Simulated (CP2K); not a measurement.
# BLYP-D3(BJ)/DZVP-MOLOPT-SR-GTH (core potential) run of CH3BClFO (SMILES OC(F)BCl), part 2 of 2

CP2K 2026.2. The steps go on from the part before.

## Step 3: The triplet at the same level

Contents of mol.inp:

```
&GLOBAL
    PROJECT_NAME mol
    RUN_TYPE ENERGY
    PRINT_LEVEL MEDIUM
&END GLOBAL

&FORCE_EVAL
    METHOD Quickstep
    &DFT
        BASIS_SET_FILE_NAME BASIS_MOLOPT
        POTENTIAL_FILE_NAME GTH_POTENTIALS
        CHARGE 0
        MULTIPLICITY 3
        UKS T
        &QS
            METHOD GPW
            EPS_DEFAULT 1.0E-10
        &END QS
        &MGRID
            CUTOFF 400
            REL_CUTOFF 50
            NGRIDS 4
        &END MGRID
        &POISSON
            PERIODIC NONE
            POISSON_SOLVER MULTIPOLE
        &END POISSON
        &SCF
            SCF_GUESS ATOMIC
            EPS_SCF 1.0E-06
            MAX_SCF 50
            &OT ON
                MINIMIZER DIIS
                PRECONDITIONER FULL_ALL
            &END OT
            &OUTER_SCF
                EPS_SCF 1.0E-06
                MAX_SCF 10
            &END OUTER_SCF
        &END SCF
        &XC
            &XC_FUNCTIONAL BLYP
            &END XC_FUNCTIONAL
            &VDW_POTENTIAL
                POTENTIAL_TYPE PAIR_POTENTIAL
                &PAIR_POTENTIAL
                    TYPE DFTD3(BJ)
                    PARAMETER_FILE_NAME dftd3.dat
                    REFERENCE_FUNCTIONAL BLYP
                    R_CUTOFF 15
                &END PAIR_POTENTIAL
            &END VDW_POTENTIAL
        &END XC
        &PRINT
            &MOMENTS
                PERIODIC F
                REFERENCE COM
                MAX_MOMENT 1
            &END MOMENTS
            &MO_CUBES
                NLUMO 3
                NHOMO -1
                WRITE_CUBE F
            &END MO_CUBES
            &HIRSHFELD OFF
            &END HIRSHFELD
        &END PRINT
    &END DFT
    &SUBSYS
        &CELL
            ABC [angstrom] 9.8 9.2 11.1
            PERIODIC NONE
        &END CELL
        &COORD
            O     -0.045500     0.346900     1.395700
            C      0.458900     0.058800     0.147300
            F      1.315100    -1.045400     0.209200
            B     -0.767200    -0.356700    -0.774700
            Cl    -1.105700     0.541100    -2.217200
            H      0.620500     0.802400     1.920200
            H      1.073200     0.877500    -0.246600
            H     -1.457200    -1.281600    -0.489900
        &END COORD
        &TOPOLOGY
            &CENTER_COORDINATES
            &END CENTER_COORDINATES
        &END TOPOLOGY
        &KIND O
            BASIS_SET DZVP-MOLOPT-SR-GTH-q6
            POTENTIAL GTH-BLYP-q6
        &END KIND
        &KIND C
            BASIS_SET DZVP-MOLOPT-SR-GTH-q4
            POTENTIAL GTH-BLYP-q4
        &END KIND
        &KIND F
            BASIS_SET DZVP-MOLOPT-SR-GTH-q7
            POTENTIAL GTH-BLYP-q7
        &END KIND
        &KIND B
            BASIS_SET DZVP-MOLOPT-SR-GTH-q3
            POTENTIAL GTH-BLYP-q3
        &END KIND
        &KIND Cl
            BASIS_SET DZVP-MOLOPT-SR-GTH-q7
            POTENTIAL GTH-BLYP-q7
        &END KIND
        &KIND H
            BASIS_SET DZVP-MOLOPT-SR-GTH-q1
            POTENTIAL GTH-BLYP-q1
        &END KIND
    &END SUBSYS
&END FORCE_EVAL
```

Command:

```sh
$ OMP_NUM_THREADS=1 cp2k.psmp mol.inp > mol.out
```

Log:

```text
CP2K| version string:                                       CP2K version 2026.2
 CP2K| Input file name                                                   mol.inp

 GLOBAL| Basis set file name                                        BASIS_MOLOPT
 GLOBAL| Potential file name                                      GTH_POTENTIALS
 GLOBAL| Coordinate file name                                      __STD_INPUT__
 GLOBAL| Method name                                                        CP2K
 GLOBAL| Project name                                                        mol
 GLOBAL| Run type                                                         ENERGY
 GLOBAL| FFT library                                                       FFTW3
 GLOBAL| Diagonalization library                                       ScaLAPACK
 GLOBAL| Global print level                                               MEDIUM
 GLOBAL| Total number of message passing processes                             1
 GLOBAL| Number of threads for this process                                    1
 GLOBAL| CPU model name                                                  UNKNOWN

 CELL| Volume [angstrom^3]:                                          1000.776000
 CELL| Vector a [angstrom]:       9.800     0.000     0.000   |a| =     9.800000
 CELL| Vector b [angstrom]:       0.000     9.200     0.000   |b| =     9.200000
 CELL| Vector c [angstrom]:       0.000     0.000    11.100   |c| =    11.100000
 CELL| Angle (b,c), alpha [degree]:                                    90.000000
 CELL| Angle (a,c), beta  [degree]:                                    90.000000
 CELL| Angle (a,b), gamma [degree]:                                    90.000000
 CELL| Numerically orthorhombic:                                             YES
 CELL| Periodicity                                                          NONE

 GENERATE|  Preliminary Number of Bonds generated:                             0
 GENERATE|  Achieved consistency in connectivity generation.

 PW_GRID| Information for grid number                                          1
 PW_GRID| Cutoff [a.u.]                                                     25.8
 PW_GRID| spherical cutoff:                                                   NO
 PW_GRID|   Bounds   1              0      49                Points:          50
 PW_GRID|   Bounds   2              0      49                Points:          50
 PW_GRID|   Bounds   3              0      49                Points:          50
 PW_GRID| Volume element (a.u.^3)  0.5403E-01     Volume (a.u.^3)      6753.5713
 PW_GRID| Grid span                                                    HALFSPACE

 DFT| Spin unrestricted (spin-polarized) Kohn-Sham calculation               UKS
 DFT| Multiplicity                                                             3
 DFT| Number of spin states                                                    2
 DFT| Charge                                                                   0
 DFT| Self-interaction correction (SIC)                                       NO
 DFT| Cutoffs: density                                              1.000000E-10
 DFT|          gradient                                             1.000000E-10
 DFT|          tau                                                  1.000000E-10
 DFT|          cutoff_smoothing_range                               0.000000E+00
 DFT| XC density smoothing                                                  NONE
 DFT| XC derivatives                                                          PW

 FUNCTIONAL| BECKE88:
 FUNCTIONAL| LYP:

 vdW POTENTIAL|                                                   Pair Potential
 vdW POTENTIAL|          DFT-D3 (Version 3.1)
 vdW POTENTIAL|          Potential Form: S. Grimme et al, JCP 132: 154104 (2010)
 vdW POTENTIAL|          BJ Damping: S. Grimme et al, JCC 32: 1456 (2011)
 vdW POTENTIAL|          Cutoff Radius [Bohr]:                             28.35
 vdW POTENTIAL|          s6 Scaling Factor:                               1.0000
 vdW POTENTIAL|          a1 Damping Factor:                               0.4298
 vdW POTENTIAL|          s8 Scaling Factor:                               2.6996
 vdW POTENTIAL|          a2 Damping Factor:                               4.2359
 vdW POTENTIAL|          Cutoff for CN calculation:                   0.1000E-05

 QS| Method:                                                                 GPW
 QS| Density plane wave grid type                        NON-SPHERICAL FULLSPACE
 QS| Number of grid levels:                                                    4
 QS| Density cutoff [a.u.]:                                                200.0
 QS| Multi grid cutoff [a.u.]: 1) grid level                               200.0
 QS|                           2) grid level                                66.7
 QS|                           3) grid level                                22.2
 QS|                           4) grid level                                 7.4
 QS| Grid level progression factor:                                          3.0
 QS| Relative density cutoff [a.u.]:                                        25.0
 QS| Interaction thresholds: eps_pgf_orb:                                1.0E-05
 QS|                         eps_filter_matrix:                          0.0E+00
 QS|                         eps_core_charge:                            1.0E-12
 QS|                         eps_rho_gspace:                             1.0E-10
 QS|                         eps_rho_rspace:                             1.0E-10
 QS|                         eps_gvg_rspace:                             1.0E-05
[... 224 lines left out ...]
  Step     Update method      Time    Convergence         Total energy    Change
[... 3 lines left out ...]
  Decoupling Energy:                                               0.0081607978
[... 3 lines left out ...]
  Decoupling Energy:                                               0.0003540609
[... 3 lines left out ...]
  Decoupling Energy:                                               0.0004066044
[... 3 lines left out ...]
  Decoupling Energy:                                               0.0004697832
[... 3 lines left out ...]
  Decoupling Energy:                                               0.0004862574
[... 3 lines left out ...]
  Decoupling Energy:                                               0.0004892288
[... 3 lines left out ...]
  Decoupling Energy:                                               0.0004838167
[... 3 lines left out ...]
  Decoupling Energy:                                               0.0004794577
[... 3 lines left out ...]
  Decoupling Energy:                                               0.0004700998
[... 3 lines left out ...]
  Decoupling Energy:                                               0.0004729469
[... 3 lines left out ...]
  Decoupling Energy:                                               0.0004458149
[... 3 lines left out ...]
  Decoupling Energy:                                               0.0004275179
[... 3 lines left out ...]
  Decoupling Energy:                                               0.0004115523
[... 3 lines left out ...]
  Decoupling Energy:                                               0.0003605038
[... 3 lines left out ...]
  Decoupling Energy:                                               0.0003587443
[... 3 lines left out ...]
  Decoupling Energy:                                               0.0003501316
[... 3 lines left out ...]
  Decoupling Energy:                                               0.0003440625
[... 3 lines left out ...]
  Decoupling Energy:                                               0.0003467558
[... 3 lines left out ...]
  Decoupling Energy:                                               0.0003415794
[... 3 lines left out ...]
  Decoupling Energy:                                               0.0003398936
[... 3 lines left out ...]
  Decoupling Energy:                                               0.0003342136
[... 3 lines left out ...]
  Decoupling Energy:                                               0.0003328232
[... 3 lines left out ...]
  Decoupling Energy:                                               0.0003294517
[... 3 lines left out ...]
  Decoupling Energy:                                               0.0003273651
[... 3 lines left out ...]
  Decoupling Energy:                                               0.0003270505
[... 12 lines left out ...]
  Hartree energy:                                              67.50980744047371
[... 1 line left out ...]
  Dispersion energy:                                           -0.01108484572419
[... 3 lines left out ...]
  outer SCF iter =    1 RMS gradient =   0.21E-03 energy =        -65.3085593886
[... 14 lines left out ...]
  Decoupling Energy:                                               0.0003287363
[... 3 lines left out ...]
  Decoupling Energy:                                               0.0003302705
[... 3 lines left out ...]
  Decoupling Energy:                                               0.0003303955
[... 3 lines left out ...]
  Decoupling Energy:                                               0.0003303726
[... 1 line left out ...]
  Decoupling Energy:                                               0.0003303259
     8 OT DIIS     0.15E+00    1.6     0.00000283       -65.3087418791 -2.19E-08
  Decoupling Energy:                                               0.0003303357
     9 OT DIIS     0.15E+00    1.6     0.00000139       -65.3087418850 -5.96E-09
  Decoupling Energy:                                               0.0003303432
    10 OT DIIS     0.15E+00    1.6     0.00000072       -65.3087418865 -1.49E-09

  *** SCF run converged in    10 steps ***

  Electronic density on regular grids:        -29.9999998644        0.0000001356
  Core density on regular grids:               29.9999999980       -0.0000000020
  Total charge density on r-space grids:        0.0000001336
  Total charge density g-space grids:           0.0000001336

  Overlap energy of the core charge distribution:               0.00000281367645
  Self energy of the core charge distribution:               -163.64277908671477
  Core Hamiltonian energy:                                     45.66267724399486
  Hartree energy:                                              67.50925246100091
  Exchange-correlation energy:                                -14.82681047276100
  Dispersion energy:                                           -0.01108484572419

  Total energy:                                               -65.30874188652773

  outer SCF iter =    2 RMS gradient =   0.72E-06 energy =        -65.3087418865
  outer SCF loop converged in   2 iterations or   60 steps

  Integrated spin density:                                          1.9999999931
  Integrated absolute spin density:                                 2.0234738142
  Ideal and single determinant S**2 :                    2.000000       2.003502

 !-----------------------------------------------------------------------------!
                     Mulliken Population Analysis

 #  Atom  Element  Kind  Atomic population (alpha,beta) Net charge  Spin moment
       1     O        1         3.090262     3.047994    -0.138256     0.042268
       2     C        2         2.087229     1.833964     0.078807     0.253265
       3     F        3         3.625489     3.512206    -0.137695     0.113284
[... 4 lines of this table left out ...]
       8     H        6         0.523178     0.386258     0.090564     0.136919
 # Total charge and spin       16.000000    14.000000     0.000000     2.000000

 !-----------------------------------------------------------------------------!

 ELECTRIC/MAGNETIC MOMENTS
  Reference Point [Bohr]              9.05074385      9.11624655      9.63600940
  Charges
    Electronic=    -30.00000000    Core=    30.00000000    Total=     0.00000000
  Dipoles are based on the traditional operator.
  Dipole moment [Debye]
    X=  0.1272121E+01 Y=  0.2045137E+01 Z=  0.5676024E+00  Total=      2.4744800

  Eigenvalues of the occupied subspace spin            1
 ---------------------------------------------
      -1.12329143     -0.98254724     -0.78786223     -0.64586666
      -0.52905782     -0.48340994     -0.48039183     -0.41503341
      -0.37600043     -0.36160267     -0.33948015     -0.31922271
      -0.31493229     -0.29339397     -0.28267138     -0.10482836
 Fermi Energy [eV] :   -2.852525

  Eigenvalues of the occupied subspace spin            2
 ---------------------------------------------
      -1.11490462     -0.97806663     -0.77171251     -0.63158661
      -0.52153906     -0.47285126     -0.45864786     -0.39859309
      -0.36742955     -0.34060562     -0.32600063     -0.30342444
      -0.29770018     -0.28694840
 Fermi Energy [eV] :   -7.808263

  Using OT eigensolver for additional unoccupied orbitals spin            1
  Lowest Eigenvalues of the unoccupied subspace spin            1
 -----------------------------------------------------
 OT| Eigensolver reached convergence in 151 iterations
       0.03775365      0.08150491      0.09465200

  Using OT eigensolver for additional unoccupied orbitals spin            2
  Lowest Eigenvalues of the unoccupied subspace spin            2
 -----------------------------------------------------
 OT| Eigensolver reached convergence in 185 iterations
      -0.24978254     -0.03501344      0.04697274

 HOMO - LUMO gap [eV] :    3.879854
 HOMO - LUMO gap [eV] :    1.011335

 ENERGY| Total FORCE_EVAL ( QS ) energy [hartree]            -65.308741886527727

 MEMORY| Estimated peak process memory [MiB]                                1080

 -------------------------------------------------------------------------------
 ----                             MULTIGRID INFO                            ----
 -------------------------------------------------------------------------------
 count for grid        1:          37705          cutoff [a.u.]          200.00
 count for grid        2:          19081          cutoff [a.u.]           66.67
 count for grid        3:          10056          cutoff [a.u.]           22.22
 count for grid        4:           1988          cutoff [a.u.]            7.41
 total gridlevel count  :          68830

 -------------------------------------------------------------------------------
 -                                                                             -
 -                                T I M I N G                                  -
 -                                                                             -
 -------------------------------------------------------------------------------
 SUBROUTINE                       CALLS  ASD         SELF TIME        TOTAL TIME
                                MAXIMUM       AVERAGE  MAXIMUM  AVERAGE  MAXIMUM
 CP2K                                 1  1.0    0.139    0.139   97.821   97.821
 qs_energies                          1  2.0    0.000    0.000   97.286   97.286
 scf_env_do_scf                       1  3.0    0.000    0.000   95.805   95.805
 scf_env_do_scf_inner_loop           60  4.0    0.004    0.004   93.033   93.033
 qs_ks_update_qs_env                 62  5.0    0.000    0.000   79.200   79.200
 rebuild_ks_matrix                   60  6.0    0.000    0.000   79.195   79.195
 qs_ks_build_kohn_sham_matrix        60  7.0    0.006    0.006   79.195   79.195
 qs_vxc_create                       60  8.0    0.001    0.001   62.120   62.120
 xc_vxc_pw_create                    60  9.0    1.120    1.120   62.119   62.119
 fft_wrap_pw1pw2                   1991 10.4    0.029    0.029   60.657   60.657
 fft_wrap_pw1pw2_200               1265 11.9    0.383    0.383   58.672   58.672
 fft3d_s                           1992 12.4   37.625   37.625   37.636   37.636
 xc_pw_derive                       720 11.0    0.007    0.007   37.177   37.177
 xc_rho_set_and_dset_create          60 10.0    3.680    3.680   32.865   32.865
 xc_pw_divergence                   120 10.0    0.003    0.003   27.399   27.399
 -------------------------------------------------------------------------------

 -------------------------------------------------------------------------------
```

Run time: 98 s. Hardware: 1 thread of Arm Neoverse V2, shared host; peak memory 1.1 GiB.

## Step 4: What came out

The summary covers parts 1 to 2.

At BLYP-D3(BJ)/DZVP-MOLOPT-SR-GTH (core potential):

| quantity | value |
| --- | --- |
| singlet: total energy | -65.46156 Eh |
| singlet: dipole moment | 1.74 D |
| singlet: HOMO energy | -6.99 eV |
| singlet: LUMO energy | -2.47 eV |
| singlet: HOMO–LUMO gap | 4.52 eV |
| singlet: dispersion energy | -29.10 kJ/mol |
| triplet: total energy | -65.30874 Eh |
| triplet: dipole moment | 2.47 D |
| triplet: HOMO energy (highest over α and β) | -2.85 eV |
| triplet: dispersion energy | -29.10 kJ/mol |
| triplet: ⟨S²⟩ | 2.004 |
| vertical energy of the triplet above the singlet | 4.159 eV |

What this shows: At this shape the triplet lies 4.16 eV (96 kcal/mol) above the singlet.
